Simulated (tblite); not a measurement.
**C3HF4 (SMILES F/[C]=C(\F)C(F)F) at GFN1-xTB**

Aim: the electronic atomisation energy of C3HF4 at GFN1-xTB, from 4 runs. Input form: an ASE script.

Program for the calculation: tblite 0.8.0.

14 further runs of the same task are left out: 14 set aside as unsound or not needed.

## 1. The molecule

The species is C3HF4 (8 atoms), meant as a doublet with charge 0. As SMILES, `F/[C]=C(\F)C(F)F`. The coordinates come from a PBE0-D4/def2-TZVP relaxation. This is one conformer, not always the lowest.

Bond lengths: F1–C2 1.290 Å, C2–C3 1.314 Å, C3–F4 1.340 Å, C3–C5 1.492 Å, C5–F6 1.356 Å, C5–F7 1.347 Å, C5–H8 1.096 Å. Angles: F1–C2–C3 130.9°, C2–C3–F4 122.4°, C2–C3–C5 124.1°, F4–C3–C5 113.5°, C3–C5–F6 109.9°, C3–C5–F7 110.0°, F6–C5–F7 108.2°, C3–C5–H8 111.9°, F6–C5–H8 107.5°, F7–C5–H8 109.2°.

## 2. Energy and forces at GFN1-xTB

Contents of script.py:

```python
import json
import numpy as np
from ase import Atoms
from ase.units import Bohr
from tblite.ase import TBLite
from ase.units import kJ, mol as mol_
from ase.units import Debye

system = Atoms(["F", "C", "C", "F", "C", "F", "F", "H"], positions=Bohr * np.array([
    [4.160232, -2.604987, 1.731367],
    [2.646183, -0.840550, 0.999098],
    [0.315962, -0.947887, 0.145698],
    [-0.938060, -3.134489, -0.102801],
    [-1.177866, 1.304478, -0.658759],
    [-3.191181, 1.617606, 0.893651],
    [0.263050, 3.398483, -0.526289],
    [-1.903899, 1.099254, -2.587413],
]))
start = system.get_positions()

system.calc = TBLite(
    method="GFN1-xTB",
    multiplicity=2,
    accuracy=0.1,
    spin_polarization=1.0,
    verbosity=0,
)
print(f"Energy: {system.get_potential_energy() / (kJ / mol_):.6f} kJ/mol")
print(f"Dipole: {np.linalg.norm(system.get_dipole_moment()) / Debye:.4f} D")
for a, q in zip(system, system.get_charges()):
    print(f"{a.symbol}{a.index + 1} {q:+.4f}")
print("Forces (eV/angstrom):")
for a, F in zip(system, system.get_forces()):
    print(f"{a.symbol:<2} {F[0]:11.6f} {F[1]:11.6f} {F[2]:11.6f}")
json.dump(dict(energy=system.get_potential_energy(), forces=system.get_forces().tolist(), dipole=system.get_dipole_moment().tolist(), charges=system.get_charges().tolist(),
               symbols=system.get_chemical_symbols(), start=start.tolist(), final=system.positions.tolist()), open("results.json", "w"))
```

Started as:

```bash
$ python script.py
```

What it wrote:

```text
Energy: -71726.509067 kJ/mol
Dipole: 1.6663 D
F1 -0.1493
C2 +0.2040
C3 +0.1785
F4 -0.2233
C5 +0.4367
F6 -0.2526
F7 -0.2600
H8 +0.0660
Forces (eV/angstrom):
F     0.409968   -0.437156    0.168611
C    -0.599243    0.361105   -0.182651
C     0.821339    0.204508    0.359172
F    -0.236349   -0.307348   -0.105570
C    -0.400447    0.132315    0.001627
F     0.175737    0.070136   -0.084173
F    -0.060354   -0.148511   -0.001063
H    -0.110652    0.124950   -0.155952
```

Wall time 0.24 s (1 thread of Intel Xeon at 2.70GHz, shared host).

## 3. The C atom: a single-point energy at GFN1-xTB

Contents of run.py:

```python
import json
import numpy as np
from ase import Atoms
from ase.units import Bohr
from tblite.ase import TBLite
from ase.units import kcal, mol as mol_
from ase.units import Debye

molecule = Atoms(["C"], positions=Bohr * np.array([
    [0.000000, 0.000000, 0.000000],
]))
start = molecule.get_positions()

molecule.calc = TBLite(
    method="GFN1-xTB",
    multiplicity=3,
    accuracy=0.1,
    spin_polarization=1.0,
)
print(f"E: {molecule.get_potential_energy() / (kcal / mol_):.6f} kcal/mol")
print(f"Dipole: {np.linalg.norm(molecule.get_dipole_moment()) / Debye:.4f} D")
for a, q in zip(molecule, molecule.get_charges()):
    print(f"{a.symbol}{a.index + 1} {q:+.4f}")
json.dump(dict(energy=molecule.get_potential_energy(), forces=molecule.get_forces().tolist(), dipole=molecule.get_dipole_moment().tolist(), charges=molecule.get_charges().tolist(),
               symbols=molecule.get_chemical_symbols(), start=start.tolist(), final=molecule.positions.tolist()), open("results.json", "w"))
```

Run the same way, it converges to -1.78467 Eh (log not shown).

## 4. The F atom: a single-point energy at GFN1-xTB

Contents of geom.xyz:

```xyz
1

F      0.000000     0.000000     0.000000
```

Contents of calc.py:

```python
import json
import numpy as np
from ase.io import read
from tblite.ase import TBLite
from ase.units import kcal, mol as mol_
from ase.units import Debye

atoms = read("geom.xyz")
start = atoms.get_positions()

atoms.calc = TBLite(
    method="GFN1-xTB",
    multiplicity=2,
    accuracy=0.1,
    spin_polarization=1.0,
    verbosity=0,
)
print(f"E: {atoms.get_potential_energy() / (kcal / mol_):.6f} kcal/mol")
print(f"Dipole: {np.linalg.norm(atoms.get_dipole_moment()) / Debye:.4f} D")
print("Charges:", np.round(atoms.get_charges(), 4))
json.dump(dict(energy=atoms.get_potential_energy(), forces=atoms.get_forces().tolist(), dipole=atoms.get_dipole_moment().tolist(), charges=atoms.get_charges().tolist(),
               symbols=atoms.get_chemical_symbols(), start=start.tolist(), final=atoms.positions.tolist()), open("results.json", "w"))
```

Run the same way, it converges to -5.01191 Eh (log not shown).

## 5. The H atom: the energy at GFN1-xTB

Contents of run.py:

```python
import json
import numpy as np
from ase import Atom, Atoms
from tblite.ase import TBLite
from ase.units import kcal, mol as mol_
from ase.units import Debye

atoms = Atoms([
    Atom("H", (0.000000, 0.000000, 0.000000)),
])
start = atoms.get_positions()

atoms.calc = TBLite(
    method="GFN1-xTB",
    charge=0,
    multiplicity=2,
    accuracy=0.1,
    spin_polarization=1.0,
    verbosity=0,
)
print(f"Energy: {atoms.get_potential_energy() / (kcal / mol_):.6f} kcal/mol")
print(f"Dipole: {np.linalg.norm(atoms.get_dipole_moment()) / Debye:.4f} D")
for a, q in zip(atoms, atoms.get_charges()):
    print(f"{a.symbol}{a.index + 1} {q:+.4f}")
json.dump(dict(energy=atoms.get_potential_energy(), forces=atoms.get_forces().tolist(), dipole=atoms.get_dipole_moment().tolist(), charges=atoms.get_charges().tolist(),
               symbols=atoms.get_chemical_symbols(), start=start.tolist(), final=atoms.positions.tolist()), open("results.json", "w"))
```

Started as:

```bash
$ python run.py
```

What it wrote:

```text
Energy: -274.373481 kcal/mol
Dipole: 0.0000 D
H1 +0.0000
```

It took 0.21 s on 1 thread of Intel Xeon at 2.70GHz, shared host.

## 6. What came out

At GFN1-xTB:

| quantity | value |
| --- | --- |
| molecule: total energy | -27.31918 Eh |
| molecule: dipole moment | 1.67 D |
| molecule: largest force on an atom | 0.919 eV/Å |
| C atom: total energy | -1.78467 Eh |
| C atom: dipole moment | 0.00 D |
| C atom: largest force on an atom | 0.000 eV/Å |
| F atom: total energy | -5.01191 Eh |
| F atom: dipole moment | 0.00 D |
| F atom: largest force on an atom | 0.000 eV/Å |
| H atom: total energy | -0.43724 Eh |
| H atom: dipole moment | 0.00 D |
| H atom: largest force on an atom | 0.000 eV/Å |
| electronic atomisation energy | 40.281 eV |

What this shows: Taking the molecule apart into free atoms costs 40.28 eV (929 kcal/mol), before zero-point energy and without spin-orbit coupling. The largest force (molecule) is 0.92 eV/Å: the shape isn't a stationary point for this species at this level. Tight-binding and semi-empirical models aren't fitted to free atoms, so this value can be far from the true one. Mulliken charges (molecule) run from -0.26 on F7 to +0.44 on C5.
